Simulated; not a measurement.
# Mo4F23: the cost of one run

Program: an electronic-structure code. Level of theory: DFT PBE, plane waves, PAW, scalar-relativistic, no spin polarisation. These are calculated values, not measurements.

## (1) The system as given

The cell holds 27 atoms (F23Mo4): a = 9.559 Å, b = 8.668 Å, c = 5.015 Å, α = 90.00°, β = 90.00°, γ = 90.00°.

As a file:

```
Mo F
1.0
     9.55900    0.00000    0.00000
     0.00000    8.66800    0.00000
     0.00000    0.00000    5.01500
Mo F
4 23
Direct
  0.12240 0.25000 0.10430
  0.37760 0.75000 0.60430
  0.62240 0.25000 0.39570
  0.87760 0.75000 0.89570
  0.01550 0.25000 0.80220
  0.48450 0.75000 0.30220
  0.51550 0.25000 0.69780
  0.98450 0.75000 0.19780
  0.25590 0.25000 0.37440
  0.24410 0.75000 0.87440
  0.75590 0.25000 0.12560
  0.74410 0.75000 0.62560
  0.02210 0.09930 0.24460
  0.47790 0.90070 0.74460
  0.52210 0.40070 0.25540
  0.97790 0.59930 0.75540
  0.97790 0.90070 0.75540
  0.52210 0.09930 0.25540
  0.47790 0.59930 0.74460
  0.02210 0.40070 0.24460
  0.26800 0.88800 0.42890
  0.73200 0.38800 0.57110
  0.76800 0.61200 0.07110
  0.76800 0.88800 0.07110
  0.73200 0.11200 0.57110
  0.26800 0.61200 0.42890
  0.23200 0.38800 0.92890
```

## (2) Run 1

160 steps of 2 fs under a Langevin thermostat at 500 K.

Input file input.yaml:

```yaml
accuracy: low
crystal:
  lattice:
    - [9.559, 0.0, 0.0]
    - [0.0, 8.668, 0.0]
    - [0.0, 0.0, 5.015]
  atoms:
    - { symbol: Mo, position: [0.1224, 0.25, 0.1043] }
    - { symbol: Mo, position: [0.3776, 0.75, 0.6043] }
    - { symbol: Mo, position: [0.6224, 0.25, 0.3957] }
    - { symbol: Mo, position: [0.8776, 0.75, 0.8957] }
    - { symbol: F, position: [0.0155, 0.25, 0.8022] }
    - { symbol: F, position: [0.4845, 0.75, 0.3022] }
    - { symbol: F, position: [0.5155, 0.25, 0.6978] }
    - { symbol: F, position: [0.9845, 0.75, 0.1978] }
    - { symbol: F, position: [0.2559, 0.25, 0.3744] }
    - { symbol: F, position: [0.2441, 0.75, 0.8744] }
    - { symbol: F, position: [0.7559, 0.25, 0.1256] }
    - { symbol: F, position: [0.7441, 0.75, 0.6256] }
    - { symbol: F, position: [0.0221, 0.0993, 0.2446] }
    - { symbol: F, position: [0.4779, 0.9007, 0.7446] }
    - { symbol: F, position: [0.5221, 0.4007, 0.2554] }
    - { symbol: F, position: [0.9779, 0.5993, 0.7554] }
    - { symbol: F, position: [0.9779, 0.9007, 0.7554] }
    - { symbol: F, position: [0.5221, 0.0993, 0.2554] }
    - { symbol: F, position: [0.4779, 0.5993, 0.7446] }
    - { symbol: F, position: [0.0221, 0.4007, 0.2446] }
    - { symbol: F, position: [0.268, 0.888, 0.4289] }
    - { symbol: F, position: [0.732, 0.388, 0.5711] }
    - { symbol: F, position: [0.768, 0.612, 0.0711] }
    - { symbol: F, position: [0.768, 0.888, 0.0711] }
    - { symbol: F, position: [0.732, 0.112, 0.5711] }
    - { symbol: F, position: [0.268, 0.612, 0.4289] }
    - { symbol: F, position: [0.232, 0.388, 0.9289] }
total_charge: 1
basis:
  ecutwfc: 420.0
kpoints:
  mp_grid: { grid: [1, 1, 2] }
hamiltonian:
  xc: pbe
scf:
  occupations: { method: fermi_dirac, width: 0.05 }
  lower_state_search: "off"
md:
  timestep: 2
  n_steps: 160
  ensemble: nvt_langevin
  temperature: 500.0
  initial_velocities: maxwell_boltzmann
  seed: 458118
  friction: 0.005
```

Launch:

```sh
dft run input.yaml --threads 1 --pin off --max-ram 3072MiB --backend cpu --events-out ev --progress --plain --runs-dir out
```

Q: Estimate wall time and peak memory on 1 thread of Arm Neoverse V1, shared host.

About 21 min, with a peak of 0.71 GiB.
